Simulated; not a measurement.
# BCl: what a guessed cell relaxes into

Where does this trial cell of BCl go when cell and atoms are let free?

Method: DFT PBE, scalar-relativistic, plane waves, PAW.

## (1) The system as given

It takes space group P6/mmm (No. 191, hexagonal). The conventional cell has a = 3.413 Å, b = 3.413 Å, c = 3.991 Å, α = 90.00°, β = 90.00°, γ = 120.00°. Around B (site symmetry 6/mmm) lie 2 Cl at 2.00 Å. Cl (site symmetry 6/mmm) is surrounded by 2 B at 2.00 Å.

Structure file:

```
B Cl
1.0
     3.41255    0.00000    0.00000
    -1.70627    2.95535    0.00000
     0.00000    0.00000    3.99124
B Cl
1 1
Direct
  0.00000 0.00000 0.00000
  0.00000 0.00000 0.50000
```

A structure generator made this guess: random cell by space group and Wyckoff sites (P6/mmm, No. 191). Its size is a rough estimate.

## (2) Probe: one point on a coarse mesh

input.yaml reads:

```yaml
crystal:
  lattice:
    - [3.41254889, 0.0, 0.0]
    - [-1.70627444, 2.95535403, 0.0]
    - [0.0, 0.0, 3.99124367]
  atoms:
    - { symbol: B, position: [0.0, 0.0, 0.0] }
    - { symbol: Cl, position: [0.0, 0.0, 0.5] }
basis:
  ecutwfc: 420
kpoints:
  mp_grid: { grid: [6, 6, 4] }
hamiltonian:
  xc: pbe
scf:
  occupations: { method: gaussian, width: 0.1 }
  lower_state_search: "off"
output:
  forces: true
  stress: true
  eigenvalues: true
```

Started as:

```console
dft run input.yaml --threads 1 --pin off --max-ram 2560MiB --backend cpu --events-out ev --progress --plain --runs-dir out
```

Log, shortened:

```text
Warning: RAYON_NUM_THREADS=1 ignored (pool sized by the plan → 1); use --threads N
[...]
Pseudopotentials: kind: paw
Pseudopotential: B, paw, valence charge 3, recommended cutoff 420 eV (normal), B.paw
Pseudopotential: Cl, paw, valence charge 7, recommended cutoff 420 eV (normal), Cl.paw
Functional definition: PBE
[...]
Crystal: 2 atoms, lattice volume = 40.253 Å³
Basis set: ecut = 420 eV, 793 PW (Γ), exchange–correlation on 48×48×54 points (8 copies of the dense FFT grid, shifted against one another)
Bands: 9, of which v1, the nominal top of the filled ones, is band 5 counted from 1 (4 counted from 0)
Symmetry: 24 space group operations
Space group: P6/mmm (ITA 191), of the structure as read, at distance tolerance 3.4e-5 Å
k-points: 21 of 144
[...]
SCF iter   1: F=—  HF=-1232.526422 eV  |F-HF|=—  |Δ(HF+E_count)|=         —  Δρ=4.84e-3  dr2=5.88e-3  ethr=1.77e-3  ⟨swp⟩=7.3  Hψ=1439  notcnv=0
[...]
SCF iter   6: F=-1232.527046 eV  HF=-1232.527046 eV  |F-HF|=4.64e-11  |Δ(HF+E_count)|=   1.04e-8  Δρ=5.91e-7  dr2=1.74e-10  ethr=6.49e-11  ⟨swp⟩=2.4  Hψ=700  notcnv=0
[...]
SCF converged after 6 iterations
Free energy (F): -1232.527046 eV
[...]
E sigma→0 (E₀):  -1232.526202 eV
Entropy (-TS):   -0.001689 eV (-0.844 meV/atom)
Fermi energy:    3.413910 eV
[...]
--- Forces (eV/Å), atoms counted from 1 ---
  atom   1  B     -0.00000000    -0.00000000     0.00000000
  atom   2  Cl     0.00000000    -0.00000000     0.00000000
[...]
--- Stress (GPa, compression-positive) ---
       -1.357959       0.000000       0.000000
        0.000000      -1.357959      -0.000000
        0.000000      -0.000000       0.896132
  P = ⅓ Tr σ = -0.6066 GPa (-6.066 kbar)
--- Band table (eV; the first three rows and the last of 21) ---
  k-point 0: bands = ["-13.7348", "-4.1417", "-0.8646", "0.3810", "0.3810", "7.8433", "7.8433", "8.7852", "13.6716"]
[...]
```

It took 0.76 s on 1 thread of Intel Xeon at 2.70GHz, shared host; peak memory 0.29 GiB.

The probe gives pressure -0.6 GPa, largest force 0.00 eV/Å, gap on this mesh none (metal). A cheap, loose relaxation comes first.

## (3) Rough relaxation on the coarse mesh

Edit input.yaml of step 2 so:

```diff
@@ -21 +21,6 @@
   eigenvalues: true
+relax:
+  adjacent_minimum: "off"
+  f_tol: 0.04
+  max_steps: 70
+  cell: { stress_tol: 0.4 }
```

Started as:

```console
dft run input.yaml --threads 1 --pin off --max-ram 2560MiB --backend cpu --events-out ev --progress --plain --runs-dir out
```

Log:

```text
Warning: RAYON_NUM_THREADS=1 ignored (pool sized by the plan → 1); use --threads N
Engine: dft, x86_64-unknown-linux-gnu
[... 4 set-up lines as earlier in the session ...]
  parameter kappa = 0.804
  parameter beta = 0.06672455060314922
  exchange = pbe_x(kappa = kappa, mu = beta*pi^2/3)
  correlation = pbe_c(beta = beta)
Crystal: 2 atoms, lattice volume = 40.253 Å³
Basis set: ecut = 420 eV, 793 PW (Γ), exchange–correlation on 48×48×54 points (8 copies of the dense FFT grid, shifted against one another)
Bands: 9, of which v1, the nominal top of the filled ones, is band 5 counted from 1 (4 counted from 0)
[... 2 set-up lines as earlier in the session ...]
k-points: 21 of 144
Non-local potential: B, projectors of the file, l = 0: 2, l = 1: 2, l = 2: 1
Non-local potential: Cl, projectors of the file, l = 0: 2, l = 1: 2, l = 2: 2
PAW form: soft (Blöchl's): semilocal exchange-correlation on the pseudo side does not see the compensation charge
PAW one-centre angular grid: B, 110 points (default); XC on 64 Gauss nodes
PAW one-centre angular grid: Cl, 110 points (default); XC on 64 Gauss nodes
Initial density: superposition of atomic densities (neutral atoms: chi_scale 0, normalization atom), corrected by the library's trained network
Initial wavefunctions: pseudopotential atomic-orbital guess
Functional: x = pbe(κ = 0.804, μ = 0.2195149727645171), c = pbe(β = 0.06672455060314922)
SCF iter   1: F=—  HF=-1232.526422 eV  |F-HF|=—  |Δ(HF+E_count)|=         —  Δρ=4.84e-3  dr2=5.88e-3  ethr=1.77e-3  ⟨swp⟩=7.3  Hψ=1439  notcnv=0
preconditioner: auto → none  [insulator: Δε(μ)=0.514 eV  Ē_g=11.736 eV  σ=0.100 eV  W_gap=0.87  n_scr=8 (ndim 8)  ℏωp=18.5 eV  f_vac=0.000  D(μ)=0.34/eV (n_scr^D=0)  ε∞_Penn≈3.5]
SCF iter   2: F=—  HF=-1232.526602 eV  |F-HF|=—  |Δ(HF+E_count)|=   1.80e-4  Δρ=2.16e-3  dr2=8.47e-4  ethr=5.88e-5  ⟨swp⟩=2.0  Hψ=419  notcnv=0
SCF iter   3: F=—  HF=-1232.527026 eV  |F-HF|=—  |Δ(HF+E_count)|=   4.23e-4  Δρ=3.37e-4  dr2=1.83e-5  ethr=8.47e-6  ⟨swp⟩=2.5  Hψ=282  notcnv=0
SCF iter   4: F=—  HF=-1232.527046 eV  |F-HF|=—  |Δ(HF+E_count)|=   2.01e-5  Δρ=2.28e-5  dr2=1.33e-7  ethr=1.83e-7  ⟨swp⟩=2.4  Hψ=280  notcnv=0
iter 5 did not close the SCF: its close was put off for the readings that it lacked (scf_convergence_deferred on its scf_iter line)
SCF iter   5: F=-1232.527046 eV  HF=-1232.527046 eV  |F-HF|=8.63e-9  |Δ(HF+E_count)|=   4.32e-8  Δρ=5.25e-6  dr2=6.49e-9  ethr=1.33e-9  ⟨swp⟩=2.6  Hψ=302  notcnv=0
SCF iter   6: F=-1232.527046 eV  HF=-1232.527046 eV  |F-HF|=4.80e-11  |Δ(HF+E_count)|=   1.06e-8  Δρ=5.94e-7  dr2=1.75e-10  ethr=6.49e-11  ⟨swp⟩=2.4  Hψ=691  notcnv=0
SCF 1 converged in 6 iterations: F = -1232.527046 eV  dr2 = 1.75e-10
relax step   1: F+E_penalty+E_count = -1232.52704595 eV  Δ(F+E_penalty+E_count) = +0.000e0 eV  max|allowed force component| = 1.821e-29 eV/Å  Δτ_max = 0.0000 Å  P = -0.607 GPa  Ω = 40.253 Å³  (6 SCF iters, dr2 threshold 1.00e-7 eV, accepted)
Crystal: 2 atoms, lattice volume = 38.007 Å³
Basis set: ecut = 420 eV, 745 PW (Γ), exchange–correlation on 48×48×54 points (8 copies of the dense FFT grid, shifted against one another)
Initial density: handed on by an earlier stage of this run
Initial wavefunctions: those handed on with the density
iter 1 solved again at ethr=6.41e-6 eV; its pass at ethr=3.10e-3 eV (dr2=6.41e-4 eV) is discarded
SCF iter   1: F=—  HF=-1232.543274 eV  |F-HF|=—  |Δ(HF+E_count)|=         —  Δρ=1.22e-3  dr2=4.77e-4  ethr=6.41e-6  ⟨swp⟩=2.0  Hψ=1769  notcnv=0
preconditioner: auto → none  [insulator: Δε(μ)=0.541 eV  Ē_g=11.796 eV  σ=0.100 eV  W_gap=0.85  n_scr=2 (ndim 8)  ℏωp=19.0 eV  f_vac=0.000  D(μ)=0.32/eV (n_scr^D=0)  ε∞_Penn≈3.6]
SCF iter   2: F=—  HF=-1232.543382 eV  |F-HF|=—  |Δ(HF+E_count)|=   1.07e-4  Δρ=5.93e-4  dr2=9.12e-5  ethr=4.77e-6  ⟨swp⟩=1.3  Hψ=212  notcnv=0
SCF iter   3: F=—  HF=-1232.543449 eV  |F-HF|=—  |Δ(HF+E_count)|=   6.74e-5  Δρ=7.56e-5  dr2=1.06e-6  ethr=9.12e-7  ⟨swp⟩=2.4  Hψ=259  notcnv=0
iter 4 did not close the SCF: its close was put off for the readings that it lacked (scf_convergence_deferred on its scf_iter line)
SCF iter   4: F=-1232.543451 eV  HF=-1232.543451 eV  |F-HF|=2.69e-8  |Δ(HF+E_count)|=   1.80e-6  Δρ=1.14e-5  dr2=3.86e-8  ethr=1.06e-8  ⟨swp⟩=2.3  Hψ=287  notcnv=0
iter 5 did not close the SCF: its close was put off for the readings that it lacked (scf_convergence_deferred on its scf_iter line)
SCF iter   5: F=-1232.543451 eV  HF=-1232.543451 eV  |F-HF|=1.20e-10  |Δ(HF+E_count)|=   4.19e-8  Δρ=6.68e-7  dr2=6.26e-11  ethr=3.86e-10  ⟨swp⟩=2.3  Hψ=280  notcnv=0
SCF iter   6: F=-1232.543451 eV  HF=-1232.543451 eV  |F-HF|=2.05e-12  |Δ(HF+E_count)|=  1.55e-10  Δρ=9.54e-8  dr2=1.43e-12  ethr=1.00e-12  ⟨swp⟩=1.0  Hψ=566  notcnv=0
SCF 2 converged in 6 iterations: F = -1232.543451 eV  dr2 = 1.43e-12
relax step   2: F+E_penalty+E_count = -1232.54345107 eV  Δ(F+E_penalty+E_count) = -1.641e-2 eV  max|allowed force component| = 4.096e-32 eV/Å  Δτ_max = 0.0000 Å  P = -0.811 GPa  Ω = 38.007 Å³  energy of the carried Pulay correction = +5.403e-4 eV  (6 SCF iters, dr2 threshold 2.00e-7 eV, accepted)
Crystal: 2 atoms, lattice volume = 34.796 Å³
Basis set: ecut = 420 eV, 721 PW (Γ), exchange–correlation on 48×48×54 points (8 copies of the dense FFT grid, shifted against one another)
iter 1 solved again at ethr=2.99e-5 eV; its pass at ethr=3.10e-3 eV (dr2=2.99e-3 eV) is discarded
SCF iter   1: F=—  HF=-1232.549288 eV  |F-HF|=—  |Δ(HF+E_count)|=         —  Δρ=2.20e-3  dr2=2.29e-3  ethr=2.99e-5  ⟨swp⟩=1.9  Hψ=1780  notcnv=0
preconditioner: auto → none  [insulator: Δε(μ)=0.487 eV  Ē_g=11.974 eV  σ=0.100 eV  W_gap=0.80  n_scr=2 (ndim 8)  ℏωp=19.9 eV  f_vac=0.000  D(μ)=0.31/eV (n_scr^D=0)  ε∞_Penn≈3.8]
SCF iter   2: F=—  HF=-1232.549313 eV  |F-HF|=—  |Δ(HF+E_count)|=   2.44e-5  Δρ=1.04e-3  dr2=3.59e-4  ethr=2.29e-5  ⟨swp⟩=1.0  Hψ=189  notcnv=0
SCF iter   3: F=—  HF=-1232.549436 eV  |F-HF|=—  |Δ(HF+E_count)|=   1.23e-4  Δρ=1.62e-4  dr2=4.56e-6  ethr=3.59e-6  ⟨swp⟩=2.3  Hψ=255  notcnv=0
SCF iter   4: F=—  HF=-1232.549441 eV  |F-HF|=—  |Δ(HF+E_count)|=   4.67e-6  Δρ=3.12e-5  dr2=2.35e-7  ethr=4.56e-8  ⟨swp⟩=2.3  Hψ=272  notcnv=0
iter 5 did not close the SCF: its close was put off for the readings that it lacked (scf_convergence_deferred on its scf_iter line)
SCF iter   5: F=-1232.549441 eV  HF=-1232.549441 eV  |F-HF|=4.42e-10  |Δ(HF+E_count)|=   2.52e-7  Δρ=1.61e-6  dr2=7.14e-10  ethr=2.35e-9  ⟨swp⟩=2.2  Hψ=278  notcnv=0
SCF iter   6: F=-1232.549441 eV  HF=-1232.549441 eV  |F-HF|=4.09e-12  |Δ(HF+E_count)|=   1.10e-9  Δρ=1.90e-7  dr2=6.45e-12  ethr=7.14e-12  ⟨swp⟩=1.0  Hψ=574  notcnv=0
SCF 3 converged in 6 iterations: F = -1232.549441 eV  dr2 = 6.45e-12
relax step   3: F+E_penalty+E_count = -1232.54944094 eV  Δ(F+E_penalty+E_count) = -5.990e-3 eV  max|allowed force component| = 0.000e0 eV/Å  Δτ_max = 0.0000 Å  P = -1.033 GPa  Ω = 34.796 Å³  energy of the carried Pulay correction = +1.370e-3 eV  (6 SCF iters, dr2 threshold 2.00e-7 eV, accepted)
Crystal: 2 atoms, lattice volume = 34.489 Å³
Basis set: ecut = 420 eV, 709 PW (Γ), exchange–correlation on 48×48×54 points (8 copies of the dense FFT grid, shifted against one another)
iter 1 solved again at ethr=9.16e-6 eV; its pass at ethr=3.10e-3 eV (dr2=9.16e-4 eV) is discarded
SCF iter   1: F=—  HF=-1232.554722 eV  |F-HF|=—  |Δ(HF+E_count)|=         —  Δρ=1.19e-3  dr2=1.10e-3  ethr=9.16e-6  ⟨swp⟩=2.2  Hψ=1637  notcnv=0
preconditioner: auto → none  [insulator: Δε(μ)=0.449 eV  Ē_g=12.074 eV  σ=0.100 eV  W_gap=0.75  n_scr=2 (ndim 8)  ℏωp=20.0 eV  f_vac=0.000  D(μ)=0.26/eV (n_scr^D=0)  ε∞_Penn≈3.7]
SCF iter   2: F=—  HF=-1232.554413 eV  |F-HF|=—  |Δ(HF+E_count)|=   3.09e-4  Δρ=6.56e-4  dr2=2.06e-4  ethr=9.16e-6  ⟨swp⟩=2.0  Hψ=265  notcnv=0
SCF iter   3: F=—  HF=-1232.554356 eV  |F-HF|=—  |Δ(HF+E_count)|=   5.62e-5  Δρ=1.55e-4  dr2=8.08e-6  ethr=2.06e-6  ⟨swp⟩=2.7  Hψ=264  notcnv=0
SCF iter   4: F=—  HF=-1232.554358 eV  |F-HF|=—  |Δ(HF+E_count)|=   1.31e-6  Δρ=3.88e-5  dr2=3.44e-7  ethr=8.08e-8  ⟨swp⟩=2.4  Hψ=294  notcnv=0
SCF iter   5: F=-1232.554358 eV  HF=-1232.554358 eV  |F-HF|=2.02e-9  |Δ(HF+E_count)|=   2.29e-7  Δρ=4.07e-6  dr2=5.74e-9  ethr=2.00e-9  ⟨swp⟩=5.0  Hψ=991  notcnv=0
SCF 4 converged in 5 iterations: F = -1232.554358 eV  dr2 = 5.74e-9
relax step   4: F+E_penalty+E_count = -1232.55435788 eV  Δ(F+E_penalty+E_count) = -4.917e-3 eV  max|allowed force component| = 4.301e-33 eV/Å  Δτ_max = 0.0000 Å  P = -0.475 GPa  Ω = 34.489 Å³  energy of the carried Pulay correction = +1.453e-3 eV  (5 SCF iters, dr2 threshold 2.00e-7 eV, accepted)
Crystal: 2 atoms, lattice volume = 33.867 Å³
Basis set: ecut = 420 eV, 661 PW (Γ), exchange–correlation on 48×48×54 points (8 copies of the dense FFT grid, shifted against one another)
iter 1 solved again at ethr=9.95e-6 eV; its pass at ethr=3.10e-3 eV (dr2=9.95e-4 eV) is discarded
SCF iter   1: F=—  HF=-1232.555711 eV  |F-HF|=—  |Δ(HF+E_count)|=         —  Δρ=1.11e-3  dr2=1.05e-3  ethr=9.95e-6  ⟨swp⟩=2.1  Hψ=1580  notcnv=0
preconditioner: auto → none  [insulator: Δε(μ)=0.383 eV  Ē_g=12.184 eV  σ=0.100 eV  W_gap=0.75  n_scr=2 (ndim 8)  ℏωp=20.2 eV  f_vac=0.000  D(μ)=0.25/eV (n_scr^D=0)  ε∞_Penn≈3.7]
SCF iter   2: F=—  HF=-1232.555431 eV  |F-HF|=—  |Δ(HF+E_count)|=   2.80e-4  Δρ=6.66e-4  dr2=1.98e-4  ethr=9.95e-6  ⟨swp⟩=2.0  Hψ=258  notcnv=0
SCF iter   3: F=—  HF=-1232.555373 eV  |F-HF|=—  |Δ(HF+E_count)|=   5.83e-5  Δρ=1.74e-4  dr2=1.13e-5  ethr=1.98e-6  ⟨swp⟩=2.8  Hψ=271  notcnv=0
SCF iter   4: F=—  HF=-1232.555375 eV  |F-HF|=—  |Δ(HF+E_count)|=   2.38e-6  Δρ=4.34e-5  dr2=4.49e-7  ethr=1.13e-7  ⟨swp⟩=2.4  Hψ=296  notcnv=0
SCF iter   5: F=-1232.555376 eV  HF=-1232.555376 eV  |F-HF|=1.44e-9  |Δ(HF+E_count)|=   3.88e-7  Δρ=4.17e-6  dr2=4.93e-9  ethr=2.00e-9  ⟨swp⟩=5.0  Hψ=988  notcnv=0
SCF 5 converged in 5 iterations: F = -1232.555376 eV  dr2 = 4.93e-9
relax step   5: F+E_penalty+E_count = -1232.55537580 eV  Δ(F+E_penalty+E_count) = -1.018e-3 eV  max|allowed force component| = 1.695e-32 eV/Å  Δτ_max = 0.0000 Å  P = +0.144 GPa  Ω = 33.867 Å³  energy of the carried Pulay correction = +1.624e-3 eV  (5 SCF iters, dr2 threshold 2.00e-7 eV, accepted)
Initial wavefunctions: pseudopotential atomic-orbital guess (no wavefunctions were taken with the density)
iter 1 solved again at ethr=2.77e-6 eV; its pass at ethr=3.10e-3 eV (dr2=2.77e-4 eV) is discarded
SCF iter   1: F=—  HF=-1232.554552 eV  |F-HF|=—  |Δ(HF+E_count)|=         —  Δρ=9.55e-5  dr2=3.61e-7  ethr=2.77e-6  ⟨swp⟩=2.5  Hψ=1899  notcnv=0
eigensolver tolerance schedule: the retry pair's looser diagonalisation over-reported the residual by 765.87 of it (diagonalisation noise at 2.16 of the residual, at the tolerance the schedule requests for it); recorded, not acted on — ethr = c·dr2/N_el stays at c = 1.0e-1
preconditioner: auto → none  [insulator: Δε(μ)=0.383 eV  Ē_g=12.199 eV  σ=0.100 eV  W_gap=0.75  n_scr=2 (ndim 8)  ℏωp=20.2 eV  f_vac=0.000  D(μ)=0.25/eV (n_scr^D=0)  ε∞_Penn≈3.7]
SCF iter   2: F=—  HF=-1232.554550 eV  |F-HF|=—  |Δ(HF+E_count)|=   2.11e-6  Δρ=4.99e-5  dr2=1.19e-7  ethr=3.61e-9  ⟨swp⟩=2.4  Hψ=310  notcnv=0
SCF iter   3: F=—  HF=-1232.554551 eV  |F-HF|=—  |Δ(HF+E_count)|=   1.22e-6  Δρ=2.13e-5  dr2=2.30e-8  ethr=1.19e-9  ⟨swp⟩=2.2  Hψ=286  notcnv=0
SCF iter   4: F=-1232.554552 eV  HF=-1232.554552 eV  |F-HF|=2.19e-10  |Δ(HF+E_count)|=   2.77e-7  Δρ=1.05e-6  dr2=1.73e-10  ethr=1.28e-11  ⟨swp⟩=3.8  Hψ=804  notcnv=0
SCF 6 converged in 4 iterations: F = -1232.554552 eV  dr2 = 1.73e-10
relax step   6: F+E_penalty+E_count = -1232.55455177 eV  Δ(F+E_penalty+E_count) = +8.240e-4 eV  max|allowed force component| = 3.287e-32 eV/Å  Δτ_max = 0.0000 Å  P = +0.114 GPa  Ω = 33.867 Å³  stress off target by 2.83e-1 GPa  SCF on the basis re-selected at this cell (its energy is not comparable with the rows above)  (4 SCF iters)
basis re-selected at this cell: Δ(F+E_penalty+E_count) = +8.240e-4 eV, ΔP = -0.030 GPa vs the last step (what re-selecting the basis moved, of the pressure what is left beyond the Pulay correction that the steps carried, after the strain that the cell walked since its last selection, with what the two solves' SCF thresholds leave and, on support functions, any second-order correction that the steps lacked; it is no measure of the basis error at this ecutwfc). This SCF's stress stands 2.83e-1 GPa from its target on what of the cell is left free (relax.cell.stress_tol is 4.00e-1 GPa) and its largest allowed force component is 3.29e-32 eV/Å (relax.f_tol is 4.00e-2 eV/Å): within both
SCF converged after 4 iterations
Free energy (F): -1232.554552 eV
Harris-Foulkes:  -1232.554552 eV  (|F-HF|=2.19e-10)
Internal energy: -1232.553303 eV  (E = F + TS)
E sigma→0 (E₀):  -1232.553928 eV
Entropy (-TS):   -0.001249 eV (-0.624 meV/atom)
Fermi energy:    4.947751 eV
--- Per-component energies (eV) ---
  E_band       = -20.883453
  E_kinetic    = 198.584776
  E_local      = -259.811541  (includes V_loc(G=0)·N_el)
  E_nonlocal   = 43.296713
  E_hartree    = 75.641078
  E_xc         = -135.581195
  E_vxc        = -155.379205  (∫ρ·V_xc dr)
  E_paw        = -737.189301  (= ΣΔE_a)
  E_vpaw       = 1.143453  (= ΣTr[D̂ρ^β])
  E_aug_tail   = 0.000093  (compensation charges beyond the density's cutoff)
  E_ewald      = -417.493924
  E_smearing   = -0.001249  (= −TS)
  E_closure    = 0.000000  (closes the sum)
  Σ components = -1232.554552   (vs F -1232.554552, Δ=0.00e0)
--- Forces (eV/Å), atoms counted from 1 ---
  atom   1  B      0.00000000    -0.00000000     0.00000000
  atom   2  Cl     0.00000000     0.00000000     0.00000000
  max |Σ_I F_I| component: 6.57e-32 eV/Å
--- Stress (GPa, compression-positive) ---
        0.030006      -0.000000       0.000000
       -0.000000       0.030006       0.000000
        0.000000       0.000000       0.283484
  P = ⅓ Tr σ = 0.1145 GPa (1.145 kbar)
--- Band table (eV; the first three rows and the last of 21) ---
  k-point 0: bands = ["-12.6807", "-3.0470", "0.2649", "2.5221", "2.5221", "10.1754", "10.1754", "11.1770", "15.8729"]
  k-point 1: bands = ["-12.5629", "-4.4627", "2.7295", "2.7295", "2.8352", "9.1890", "9.1890", "10.7357", "13.9665"]
  k-point 2: bands = ["-12.4346", "-5.3367", "2.9720", "2.9720", "6.8205", "7.6608", "8.3503", "8.3503", "12.6110"]
  k-point 20: bands = ["-11.3899", "-3.6758", "0.1435", "0.1435", "4.2724", "4.2724", "8.5533", "9.3857", "16.5201"]
--- Relaxed structure (5 steps of the walk, 5 accepted, 1 SCFs on fresh bases) ---
  F+E_penalty+E_count = -1232.55455177 eV   max|allowed force component| = 3.287e-32 eV/Å   (the final SCF, on the basis selected at the relaxed cell)
  cell:  # Å, volume = 33.8675 Å³
    - [3.1544014682716783, -2.66837864050988e-9, -8.949400344585098e-34]
    - [-1.5772007318249555, 2.731791806592396, 1.6653912794907394e-33]
    - [-8.971736438967941e-34, 1.495289406494657e-33, 3.930230437670345]
  atoms:
    - { symbol: B, position: [1.0742359130601185e-34, 1.3259408402433872e-39, 0.0] }
    - { symbol: Cl, position: [-1.0742359130601185e-34, -1.3259408402727244e-39, 0.49999999999999994] }
```

It took 4.5 s on 1 thread of Intel Xeon at 2.70GHz, shared host; peak memory 0.3 GiB.

Step by step:

```csv
step,energy from step 1 (eV/cell),largest force component (eV/Å),pressure (GPa),volume (Å³)
1,0.0000,0.0000,-0.61,40.25
2,-0.0164,0.0000,-0.81,38.01
3,-0.0224,0.0000,-1.03,34.80
4,-0.0273,0.0000,-0.47,34.49
5,-0.0283,0.0000,0.14,33.87
6,-0.0275,0.0000,0.11,33.87
```

Step 1 is the start. Step 6 repeats the geometry before it on a plane-wave basis chosen anew for that cell, so its energy need not be comparable with the rows above.

|  | before | after | change |
| --- | --- | --- | --- |
| a (Å) | 3.413 | 3.154 | -7.6 % |
| b (Å) | 3.413 | 3.154 | -7.6 % |
| c (Å) | 3.991 | 3.930 | -1.5 % |
| volume (Å³/atom) | 20.13 | 16.93 | -15.9 % |
| shortest distance (Å) | 1.996 | 1.965 | -1.5 % |
| space group (0.01 Å) | P6/mmm | P6/mmm | same |

Forces and stress were held to the start's 24 operations: a distortion of lower symmetry was not tested.

(Part 1 of 2 ends here.)
